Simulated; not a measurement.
**LuGe2: from a guess to a relaxed structure**

The task: take a trial cell of LuGe2 to zero force and stress.

Method: DFT PBE, scalar-relativistic, plane waves, PAW.

2 further runs of the same task are left out: 1 that didn't finish, 1 set aside as unsound or not needed.

## (1) The structure to begin with

Symmetry: P6/mmm, No. 191, hexagonal system. Conventional cell: a = 3.789 Å, b = 3.789 Å, c = 4.329 Å, α = 90.00°, β = 90.00°, γ = 120.00°. Lu (site symmetry 6/mmm) has 12 Ge at 3.08 Å as nearest neighbours. Ge (site symmetry -6m2) is surrounded by 3 Ge at 2.19 Å.

As a file:

```xyz
3
Lattice="3.7893 0.0000 0.0000 -1.8946 3.2816 0.0000 0.0000 0.0000 4.3288" Properties=species:S:1:pos:R:3 pbc="T T T"
Lu    0.0000    0.0000    0.0000
Ge    0.0000    2.1877    2.1644
Ge    1.8946    1.0939    2.1644
```

Recipe of the guess: species swapped into a database cell of LuB2 (P6/mmm, No. 191), with Ge on the B sites. The dimensions are guesses.

## (2) Probe: one point on a coarse mesh

input.yaml

```yaml
crystal:
  lattice:
    - [3.78928696, 0.0, 0.0]
    - [-1.89464348, 3.28161877, 0.0]
    - [0.0, 0.0, 4.32879457]
  atoms:
    - { symbol: Lu, position: [0.0, 0.0, 0.0] }
    - { symbol: Ge, position: [0.33333333, 0.66666667, 0.5] }
    - { symbol: Ge, position: [0.66666667, 0.33333333, 0.5] }
basis:
  ecutwfc: 420
kpoints:
  mp_grid: { grid: [6, 6, 4] }
hamiltonian:
  xc: pbe
scf:
  occupations: { method: gaussian, width: 0.1 }
  lower_state_search: "off"
output:
  forces: true
  stress: true
  eigenvalues: true
```

Launch:

```bash
dft run input.yaml --threads 1 --pin off --max-ram 2048MiB --backend cpu --events-out ev --progress --plain --runs-dir out
```

Standard output, shortened:

```text
[...]
SCF converged after 8 iterations
Free energy (F): -23321.592020 eV
[...]
E sigma→0 (E₀):  -23321.589077 eV
Entropy (-TS):   -0.005886 eV (-1.962 meV/atom)
Fermi energy:    16.609595 eV
[...]
--- Forces (eV/Å), atoms counted from 1 ---
  atom   1  Lu    -0.00000000     0.00000000     0.00000000
  atom   2  Ge     0.00000000     0.00000000    -0.00000000
  atom   3  Ge     0.00000000    -0.00000000     0.00000000
[...]
--- Stress (GPa, compression-positive) ---
       38.923100      -0.000000      -0.000000
        0.000000      38.923100      -0.000000
       -0.000000      -0.000000      -0.996766
  P = ⅓ Tr σ = 25.6165 GPa (256.165 kbar)
--- Band table (eV; the first three rows and the last of 21) ---
[...]
```

It took 15 s on 1 thread of Intel Xeon Platinum 8259CL at 2.50GHz (Skylake/Cascade Lake), shared host; peak memory 0.41 GiB.

From the probe: pressure 25.6 GPa, largest force 0.00 eV/Å, gap on this mesh none (metal). A guess like this is first relaxed loosely on the coarse mesh.

## (3) Coarse relaxation

Changes to input.yaml since step 2:

```diff
@@ -22 +22,6 @@
   eigenvalues: true
+relax:
+  adjacent_minimum: "off"
+  f_tol: 0.04
+  max_steps: 70
+  cell: { stress_tol: 0.4 }
```

Launch:

```bash
dft run input.yaml --threads 1 --pin off --max-ram 2048MiB --backend cpu --events-out ev --progress --plain --runs-dir out
```

Standard output:

```text
Warning: RAYON_NUM_THREADS=1 ignored (pool sized by the plan → 1); use --threads N
Engine: dft, x86_64-unknown-linux-gnu
Pseudopotentials: kind: paw
Pseudopotential: Lu, paw, valence charge 25, recommended cutoff 420 eV (normal), Lu.paw
Pseudopotential: Ge, paw, valence charge 14, recommended cutoff 420 eV (normal), Ge.paw
Functional definition: PBE
  parameter kappa = 0.804
  parameter beta = 0.06672455060314922
  exchange = pbe_x(kappa = kappa, mu = beta*pi^2/3)
  correlation = pbe_c(beta = beta)
Crystal: 3 atoms, lattice volume = 53.829 Å³
Basis set: ecut = 420 eV, 1035 PW (Γ), exchange–correlation on 54×54×60 points (8 copies of the dense FFT grid, shifted against one another)
Bands: 32, of which v1, the nominal top of the filled ones, is band 27 counted from 1 (26 counted from 0)
Symmetry: 24 space group operations
Space group: P6/mmm (ITA 191), of the structure as read, at distance tolerance 3.8e-5 Å
k-points: 21 of 144
Non-local potential: Lu, projectors of the file, l = 0: 3, l = 1: 2, l = 2: 2, l = 3: 3
Non-local potential: Ge, projectors of the file, l = 0: 2, l = 1: 2, l = 2: 3, l = 3: 1
PAW form: soft (Blöchl's): semilocal exchange-correlation on the pseudo side does not see the compensation charge
PAW one-centre angular grid: Lu, 590 points (default); XC on 64 Gauss nodes
PAW one-centre angular grid: Ge, 590 points (default); XC on 64 Gauss nodes
Initial density: superposition of atomic densities (neutral atoms: chi_scale 0, normalization atom), corrected by the library's trained network
Initial wavefunctions: pseudopotential atomic-orbital guess
Functional: x = pbe(κ = 0.804, μ = 0.2195149727645171), c = pbe(β = 0.06672455060314922)
SCF iter   1: F=—  HF=-23321.600007 eV  |F-HF|=—  |Δ(HF+E_count)|=         —  Δρ=3.66e-3  dr2=1.61e-2  ethr=1.77e-3  ⟨swp⟩=6.0  Hψ=2940  notcnv=0
preconditioner: auto → Resta (q_TF=auto, 2.721 Å⁻¹)  ε∞=4.7  [insulator: Δε(μ)=0.268 eV  Ē_g=18.885 eV  σ=0.100 eV  W_gap=0.65  n_scr=20 (ndim 8)  ℏωp=36.1 eV  f_vac=0.000  D(μ)=1.12/eV (n_scr^D=8)  ε∞_Penn≈4.7]
SCF iter   2: F=—  HF=-23321.593709 eV  |F-HF|=—  |Δ(HF+E_count)|=   6.30e-3  Δρ=2.24e-3  dr2=5.55e-3  ethr=3.03e-5  ⟨swp⟩=2.0  Hψ=1457  notcnv=0  defer=2
SCF iter   3: F=—  HF=-23321.591972 eV  |F-HF|=—  |Δ(HF+E_count)|=   1.74e-3  Δρ=3.39e-4  dr2=4.50e-5  ethr=1.05e-5  ⟨swp⟩=2.0  Hψ=916  notcnv=0  defer=3
SCF iter   4: F=—  HF=-23321.592021 eV  |F-HF|=—  |Δ(HF+E_count)|=   4.94e-5  Δρ=2.12e-4  dr2=8.01e-6  ethr=8.49e-8  ⟨swp⟩=2.8  Hψ=1280  notcnv=0  defer=3
SCF iter   5: F=—  HF=-23321.592023 eV  |F-HF|=—  |Δ(HF+E_count)|=   2.32e-6  Δρ=1.27e-4  dr2=5.14e-6  ethr=1.51e-8  ⟨swp⟩=3.0  Hψ=1459  notcnv=0  defer=3
SCF iter   6: F=—  HF=-23321.592021 eV  |F-HF|=—  |Δ(HF+E_count)|=   2.58e-6  Δρ=6.58e-5  dr2=1.42e-6  ethr=9.69e-9  ⟨swp⟩=3.0  Hψ=1395  notcnv=0  defer=3
SCF iter   7: F=—  HF=-23321.592020 eV  |F-HF|=—  |Δ(HF+E_count)|=   1.17e-6  Δρ=2.50e-5  dr2=1.28e-7  ethr=2.67e-9  ⟨swp⟩=2.3  Hψ=1248  notcnv=0  defer=3
SCF iter   8: F=-23321.592020 eV  HF=-23321.592020 eV  |F-HF|=7.12e-9  |Δ(HF+E_count)|=   2.66e-8  Δρ=7.40e-6  dr2=1.44e-8  ethr=1.89e-10  ⟨swp⟩=11.0  Hψ=4132  notcnv=0
SCF 1 converged in 8 iterations: F = -23321.592020 eV  dr2 = 1.44e-8
relax step   1: F+E_penalty+E_count = -23321.59201966 eV  Δ(F+E_penalty+E_count) = +0.000e0 eV  max|allowed force component| = 1.018e-16 eV/Å  Δτ_max = 0.0000 Å  P = +25.616 GPa  Ω = 53.829 Å³  (8 SCF iters, dr2 threshold 1.00e-7 eV, accepted)
Crystal: 3 atoms, lattice volume = 58.804 Å³
Basis set: ecut = 420 eV, 1155 PW (Γ), exchange–correlation on 54×54×60 points (8 copies of the dense FFT grid, shifted against one another)
Initial density: handed on by an earlier stage of this run
Initial wavefunctions: those handed on with the density
iter 1 solved again at ethr=1.18e-4 eV; its pass at ethr=3.10e-3 eV (dr2=6.24e-2 eV) is discarded
SCF iter   1: F=—  HF=-23322.541287 eV  |F-HF|=—  |Δ(HF+E_count)|=         —  Δρ=7.14e-3  dr2=6.28e-2  ethr=1.18e-4  ⟨swp⟩=2.9  Hψ=5179  notcnv=0
preconditioner: auto → Kerker (q_TF=auto, 2.681 Å⁻¹)  [metal: Δε(μ)=0.025 eV  Ē_g=18.685 eV  σ=0.100 eV  W_gap=0.14  n_scr=20 (ndim 8)  ℏωp=34.6 eV  f_vac=0.000  D(μ)=3.58/eV (n_scr^D=28)]
SCF iter   2: F=—  HF=-23322.531890 eV  |F-HF|=—  |Δ(HF+E_count)|=   9.40e-3  Δρ=4.59e-3  dr2=2.77e-2  ethr=1.18e-4  ⟨swp⟩=1.5  Hψ=686  notcnv=0
SCF iter   3: F=—  HF=-23322.527604 eV  |F-HF|=—  |Δ(HF+E_count)|=   4.29e-3  Δρ=1.25e-3  dr2=1.36e-3  ethr=5.22e-5  ⟨swp⟩=2.3  Hψ=1329  notcnv=0
SCF iter   4: F=—  HF=-23322.527186 eV  |F-HF|=—  |Δ(HF+E_count)|=   4.17e-4  Δρ=6.46e-4  dr2=2.74e-4  ethr=2.57e-6  ⟨swp⟩=3.2  Hψ=1934  notcnv=0  defer=11
SCF iter   5: F=—  HF=-23322.526921 eV  |F-HF|=—  |Δ(HF+E_count)|=   2.65e-4  Δρ=3.16e-4  dr2=1.05e-4  ethr=5.18e-7  ⟨swp⟩=3.1  Hψ=1602  notcnv=0  defer=12
SCF iter   6: F=—  HF=-23322.526856 eV  |F-HF|=—  |Δ(HF+E_count)|=   6.48e-5  Δρ=1.85e-4  dr2=2.79e-5  ethr=1.97e-7  ⟨swp⟩=2.2  Hψ=1204  notcnv=0  defer=12
SCF iter   7: F=—  HF=-23322.526844 eV  |F-HF|=—  |Δ(HF+E_count)|=   1.25e-5  Δρ=7.27e-5  dr2=4.96e-6  ethr=5.27e-8  ⟨swp⟩=3.0  Hψ=1640  notcnv=0  defer=13
SCF iter   8: F=—  HF=-23322.526841 eV  |F-HF|=—  |Δ(HF+E_count)|=   2.60e-6  Δρ=3.06e-5  dr2=6.33e-7  ethr=9.36e-9  ⟨swp⟩=2.7  Hψ=1263  notcnv=0  defer=13
SCF iter   9: F=-23322.526841 eV  HF=-23322.526841 eV  |F-HF|=4.66e-8  |Δ(HF+E_count)|=   2.55e-7  Δρ=7.56e-6  dr2=4.59e-8  ethr=5.66e-10  ⟨swp⟩=11.5  Hψ=4494  notcnv=0
SCF 2 converged in 9 iterations: F = -23322.526841 eV  dr2 = 4.59e-8
relax step   2: F+E_penalty+E_count = -23322.52684065 eV  Δ(F+E_penalty+E_count) = -9.348e-1 eV  max|allowed force component| = 3.084e-16 eV/Å  Δτ_max = 0.0000 Å  P = +10.835 GPa  Ω = 58.804 Å³  energy of the carried Pulay correction = -1.919e-3 eV  (9 SCF iters, dr2 threshold 3.00e-7 eV, accepted)
Crystal: 3 atoms, lattice volume = 60.825 Å³
Basis set: ecut = 420 eV, 1177 PW (Γ), exchange–correlation on 54×54×60 points (8 copies of the dense FFT grid, shifted against one another)
iter 1 solved again at ethr=6.16e-5 eV; its pass at ethr=3.10e-3 eV (dr2=3.26e-2 eV) is discarded
SCF iter   1: F=—  HF=-23323.060153 eV  |F-HF|=—  |Δ(HF+E_count)|=         —  Δρ=5.82e-3  dr2=3.03e-2  ethr=6.16e-5  ⟨swp⟩=2.8  Hψ=5437  notcnv=0
preconditioner: auto → Kerker (q_TF=auto, 2.666 Å⁻¹)  [metal: Δε(μ)=0.058 eV  Ē_g=18.450 eV  σ=0.100 eV  W_gap=0.30  n_scr=20 (ndim 8)  ℏωp=34.0 eV  f_vac=0.000  D(μ)=2.81/eV (n_scr^D=20)]
SCF iter   2: F=—  HF=-23323.055901 eV  |F-HF|=—  |Δ(HF+E_count)|=   4.25e-3  Δρ=3.96e-3  dr2=1.63e-2  ethr=5.72e-5  ⟨swp⟩=1.4  Hψ=770  notcnv=0
SCF iter   3: F=—  HF=-23323.052241 eV  |F-HF|=—  |Δ(HF+E_count)|=   3.66e-3  Δρ=7.53e-4  dr2=4.68e-4  ethr=3.08e-5  ⟨swp⟩=2.4  Hψ=1266  notcnv=0
SCF iter   4: F=—  HF=-23323.052107 eV  |F-HF|=—  |Δ(HF+E_count)|=   1.33e-4  Δρ=7.45e-4  dr2=3.78e-4  ethr=8.82e-7  ⟨swp⟩=3.1  Hψ=1763  notcnv=0
SCF iter   5: F=—  HF=-23323.052001 eV  |F-HF|=—  |Δ(HF+E_count)|=   1.07e-4  Δρ=2.59e-4  dr2=8.81e-5  ethr=7.13e-7  ⟨swp⟩=3.0  Hψ=1790  notcnv=0
SCF iter   6: F=—  HF=-23323.051946 eV  |F-HF|=—  |Δ(HF+E_count)|=   5.44e-5  Δρ=1.27e-4  dr2=2.19e-5  ethr=1.66e-7  ⟨swp⟩=2.6  Hψ=1405  notcnv=0
SCF iter   7: F=—  HF=-23323.051943 eV  |F-HF|=—  |Δ(HF+E_count)|=   2.64e-6  Δρ=9.34e-5  dr2=9.88e-6  ethr=4.13e-8  ⟨swp⟩=2.8  Hψ=1488  notcnv=0
SCF iter   8: F=—  HF=-23323.051941 eV  |F-HF|=—  |Δ(HF+E_count)|=   2.49e-6  Δρ=3.60e-5  dr2=1.40e-6  ethr=1.86e-8  ⟨swp⟩=2.9  Hψ=1503  notcnv=0
SCF iter   9: F=-23323.051940 eV  HF=-23323.051941 eV  |F-HF|=2.40e-7  |Δ(HF+E_count)|=   3.38e-7  Δρ=1.24e-5  dr2=1.80e-7  ethr=5.66e-10  ⟨swp⟩=8.3  Hψ=5061  notcnv=0
SCF 3 converged in 9 iterations: F = -23323.051940 eV  dr2 = 1.80e-7
relax step   3: F+E_penalty+E_count = -23323.05194041 eV  Δ(F+E_penalty+E_count) = -5.251e-1 eV  max|allowed force component| = 2.529e-16 eV/Å  Δτ_max = 0.0000 Å  P = +4.511 GPa  Ω = 60.825 Å³  energy of the carried Pulay correction = -2.668e-3 eV  (9 SCF iters, dr2 threshold 3.00e-7 eV, accepted)
[... 12 lines left out ...]
relax step   4: F+E_penalty+E_count = -23323.27961269 eV  Δ(F+E_penalty+E_count) = -2.277e-1 eV  max|allowed force component| = 5.181e-16 eV/Å  Δτ_max = 0.0000 Å  P = -0.729 GPa  Ω = 63.665 Å³  energy of the carried Pulay correction = -3.669e-3 eV  (7 SCF iters, dr2 threshold 3.00e-7 eV, accepted)
[... 12 lines left out ...]
relax step   5: F+E_penalty+E_count = -23323.28497001 eV  Δ(F+E_penalty+E_count) = -5.357e-3 eV  max|allowed force component| = 2.220e-16 eV/Å  Δτ_max = 0.0000 Å  P = +0.147 GPa  Ω = 62.400 Å³  energy of the carried Pulay correction = -3.245e-3 eV  (7 SCF iters, dr2 threshold 3.00e-7 eV, accepted)
[... 9 lines left out ...]
relax step   6: F+E_penalty+E_count = -23323.28833720 eV  Δ(F+E_penalty+E_count) = -3.367e-3 eV  max|allowed force component| = 3.207e-16 eV/Å  Δτ_max = 0.0000 Å  P = +0.253 GPa  Ω = 62.507 Å³  energy of the carried Pulay correction = -3.279e-3 eV  (5 SCF iters, dr2 threshold 3.00e-7 eV, accepted)
[... 8 lines left out ...]
relax step   7: F+E_penalty+E_count = -23323.28852601 eV  Δ(F+E_penalty+E_count) = -1.888e-4 eV  max|allowed force component| = 5.181e-16 eV/Å  Δτ_max = 0.0000 Å  P = -0.003 GPa  Ω = 62.740 Å³  energy of the carried Pulay correction = -3.359e-3 eV  (4 SCF iters, dr2 threshold 3.00e-7 eV, accepted)
[... 13 lines left out ...]
relax step   8: F+E_penalty+E_count = -23323.32286937 eV  Δ(F+E_penalty+E_count) = -3.434e-2 eV  max|allowed force component| = 5.921e-16 eV/Å  Δτ_max = 0.0000 Å  P = +0.904 GPa  Ω = 62.740 Å³  stress off target by 1.31e0 GPa  SCF on the basis re-selected at this cell (its energy is not comparable with the rows above)  (8 SCF iters)
[... 12 lines left out ...]
relax step   9: F+E_penalty+E_count = -23323.32583683 eV  Δ(F+E_penalty+E_count) = -2.967e-3 eV  max|allowed force component| = 2.220e-16 eV/Å  Δτ_max = 0.0000 Å  P = +0.157 GPa  Ω = 63.321 Å³  energy of the carried Pulay correction = -1.547e-4 eV  (6 SCF iters, dr2 threshold 3.00e-7 eV, accepted)
iter 1 solved again at ethr=7.07e-8 eV; its pass at ethr=3.10e-3 eV (dr2=3.75e-5 eV) is discarded
SCF iter   1: F=—  HF=-23323.325538 eV  |F-HF|=—  |Δ(HF+E_count)|=         —  Δρ=4.04e-4  dr2=2.20e-6  ethr=7.07e-8  ⟨swp⟩=4.6  Hψ=5464  notcnv=0
preconditioner: auto → Kerker (q_TF=auto, 2.649 Å⁻¹)  [metal: Δε(μ)=0.047 eV  Ē_g=18.198 eV  σ=0.100 eV  W_gap=0.26  n_scr=20 (ndim 8)  ℏωp=33.3 eV  f_vac=0.000  D(μ)=2.83/eV (n_scr^D=20)]
SCF iter   2: F=—  HF=-23323.325848 eV  |F-HF|=—  |Δ(HF+E_count)|=   3.09e-4  Δρ=2.05e-4  dr2=5.98e-7  ethr=4.16e-9  ⟨swp⟩=2.1  Hψ=1078  notcnv=0
SCF iter   3: F=—  HF=-23323.325983 eV  |F-HF|=—  |Δ(HF+E_count)|=   1.35e-4  Δρ=8.03e-6  dr2=2.40e-8  ethr=1.13e-9  ⟨swp⟩=2.0  Hψ=920  notcnv=0
SCF iter   4: F=—  HF=-23323.325983 eV  |F-HF|=—  |Δ(HF+E_count)|=   2.56e-8  Δρ=3.25e-6  dr2=7.42e-9  ethr=4.52e-11  ⟨swp⟩=3.0  Hψ=1431  notcnv=0
SCF iter   5: F=-23323.325983 eV  HF=-23323.325983 eV  |F-HF|=1.19e-9  |Δ(HF+E_count)|=   6.00e-9  Δρ=1.22e-6  dr2=1.69e-9  ethr=3.62e-12  ⟨swp⟩=4.6  Hψ=3693  notcnv=0
SCF 10 converged in 5 iterations: F = -23323.325983 eV  dr2 = 1.69e-9
relax step  10: F+E_penalty+E_count = -23323.32598311 eV  Δ(F+E_penalty+E_count) = -1.463e-4 eV  max|allowed force component| = 2.220e-16 eV/Å  Δτ_max = 0.0000 Å  P = +0.153 GPa  Ω = 63.321 Å³  stress off target by 2.16e-1 GPa  SCF on the basis re-selected at this cell (its energy is not comparable with the rows above)  (5 SCF iters)
basis re-selected at this cell: Δ(F+E_penalty+E_count) = -1.463e-4 eV, ΔP = -0.004 GPa vs the last step (what re-selecting the basis moved, of the pressure what is left beyond the Pulay correction that the steps carried, after the strain that the cell walked since its last selection, with what the two solves' SCF thresholds leave and, on support functions, any second-order correction that the steps lacked; it is no measure of the basis error at this ecutwfc). This SCF's stress stands 2.16e-1 GPa from its target on what of the cell is left free (relax.cell.stress_tol is 4.00e-1 GPa) and its largest allowed force component is 2.22e-16 eV/Å (relax.f_tol is 4.00e-2 eV/Å): within both
SCF converged after 5 iterations
Free energy (F): -23323.325983 eV
Harris-Foulkes:  -23323.325983 eV  (|F-HF|=1.19e-9)
Internal energy: -23323.311812 eV  (E = F + TS)
E sigma→0 (E₀):  -23323.318898 eV
Entropy (-TS):   -0.014171 eV (-4.724 meV/atom)
Fermi energy:    13.234976 eV
--- Per-component energies (eV) ---
  E_band       = -200.290474
  E_kinetic    = 640.782395
  E_local      = -10960.166294  (includes V_loc(G=0)·N_el)
  E_nonlocal   = 1410.564001
  E_hartree    = 4681.993897
  E_xc         = -370.466948
  E_vxc        = -389.003355  (∫ρ·V_xc dr)
  E_paw        = -11410.388181  (= ΣΔE_a)
  E_vpaw       = -266.458412  (= ΣTr[D̂ρ^β])
  E_aug_tail   = 0.000641  (compensation charges beyond the density's cutoff)
  E_ewald      = -7315.631324
  E_smearing   = -0.014171  (= −TS)
  E_closure    = 0.000000  (closes the sum)
  Σ components = -23323.325983   (vs F -23323.325983, Δ=0.00e0)
--- Forces (eV/Å), atoms counted from 1 ---
  atom   1  Lu    -0.00000000     0.00000000     0.00000000
  atom   2  Ge     0.00000000     0.00000000    -0.00000000
  atom   3  Ge     0.00000000    -0.00000000     0.00000000
  max |Σ_I F_I| component: 1.48e-16 eV/Å
--- Stress (GPa, compression-positive) ---
        0.215565      -0.000000      -0.000000
       -0.000000       0.215565       0.000000
       -0.000000       0.000000       0.028260
  P = ⅓ Tr σ = 0.1531 GPa (1.531 kbar)
--- Band table (eV; the first three rows and the last of 21) ---
  k-point 0: bands = ["-43.5931", "-14.2661", "-14.2661", "-14.1941", "-11.4392", "-11.4392", "-11.3812", "-11.3560", "-11.3560", "-11.3326", "-11.3326", "-11.2607", "-11.2607", "-11.2140", "0.9530", "7.5923", "7.6443", "7.6443", "7.6506", "7.6534", "7.6534", "7.6585", "9.8319", "10.0736", "10.0736", "12.1228", "12.7024", "14.4889", "14.4889", "15.4913", "16.1343", "16.1343"]
  k-point 1: bands = ["-43.5920", "-14.2610", "-14.2610", "-14.2469", "-11.4391", "-11.4391", "-11.3766", "-11.3579", "-11.3579", "-11.3350", "-11.3350", "-11.2591", "-11.2591", "-11.2100", "1.4095", "7.6116", "7.6316", "7.6326", "7.6326", "7.6574", "7.6574", "7.6587", "9.0227", "10.1674", "10.5762", "10.5762", "13.1285", "13.1285", "14.7014", "15.8810", "15.8810", "16.7300"]
  k-point 2: bands = ["-43.5909", "-14.2990", "-14.2559", "-14.2559", "-11.4390", "-11.4390", "-11.3721", "-11.3598", "-11.3598", "-11.3373", "-11.3373", "-11.2576", "-11.2576", "-11.2059", "2.0068", "7.2746", "7.6149", "7.6149", "7.6287", "7.6501", "7.6590", "7.6717", "7.6717", "10.6234", "11.3519", "11.3519", "12.4351", "12.4351", "14.2910", "14.2910", "15.2594", "17.5518"]
  k-point 20: bands = ["-43.5903", "-14.2897", "-14.2793", "-14.2793", "-11.5408", "-11.4346", "-11.4346", "-11.3745", "-11.3071", "-11.3071", "-11.2481", "-11.2388", "-11.2388", "-11.2209", "4.1664", "4.1664", "7.6429", "7.6481", "7.6523", "7.6598", "7.6598", "7.6671", "7.6671", "8.6917", "10.3040", "10.3040", "13.7368", "14.9836", "14.9836", "17.2592", "17.2592", "17.9045"]
--- Relaxed structure (8 steps of the walk, 8 accepted, 2 SCFs on fresh bases) ---
  F+E_penalty+E_count = -23323.32598311 eV   max|allowed force component| = 2.220e-16 eV/Å   (the final SCF, on the basis selected at the relaxed cell)
  cell:  # Å, volume = 63.3215 Å³
    - [4.3672089772942675, 2.0294720779198568e-33, -1.079163723973257e-33]
    - [-2.1836044886471337, 3.7821139179722927, 3.887342577700509e-33]
    - [-1.0856104817493525e-33, 4.416042637624486e-33, 3.8336504627908803]
  atoms:
    - { symbol: Lu, position: [-1.6036688394662927e-34, -4.401630901144733e-35, 5.441667772793211e-35] }
    - { symbol: Ge, position: [0.3333333333333333, 0.6666666666666666, 0.5] }
    - { symbol: Ge, position: [0.6666666666666666, 0.3333333333333333, 0.5] }
```

It took 35 s on 1 thread of Intel Xeon Platinum 8259CL at 2.50GHz (Skylake/Cascade Lake), shared host; peak memory 0.41 GiB.

Step by step:

| step | energy from step 1 (eV/cell) | largest force component (eV/Å) | pressure (GPa) | volume (Å³) |
| --- | --- | --- | --- | --- |
| 1 | 0.0000 | 0.0000 | 25.62 | 53.83 |
| 2 | -0.9348 | 0.0000 | 10.84 | 58.80 |
| 3 | -1.4599 | 0.0000 | 4.51 | 60.83 |
| 4 | -1.6876 | 0.0000 | -0.73 | 63.66 |
| 5 | -1.6930 | 0.0000 | 0.15 | 62.40 |
| 6 | -1.6963 | 0.0000 | 0.25 | 62.51 |
| 7 | -1.6965 | 0.0000 | 0.00 | 62.74 |
| 8 | -1.7308 | 0.0000 | 0.90 | 62.74 |
| 9 | -1.7338 | 0.0000 | 0.16 | 63.32 |
| 10 | -1.7340 | 0.0000 | 0.15 | 63.32 |

Step 1 is the start. Steps 8, 10 each repeat the geometry before them on a plane-wave basis chosen anew, so the energy can jump there without any move.

|  | before | after | change |
| --- | --- | --- | --- |
| a (Å) | 3.789 | 4.367 | +15.3 % |
| b (Å) | 3.789 | 4.367 | +15.3 % |
| c (Å) | 4.329 | 3.834 | -11.4 % |
| volume (Å³/atom) | 17.94 | 21.11 | +17.6 % |
| shortest distance (Å) | 2.188 | 2.521 | +15.3 % |
| space group (0.01 Å) | P6/mmm | P6/mmm | same |

Forces and stress were held to the start's 24 operations: a distortion of lower symmetry was not tested.

[end of part 1 of 2]
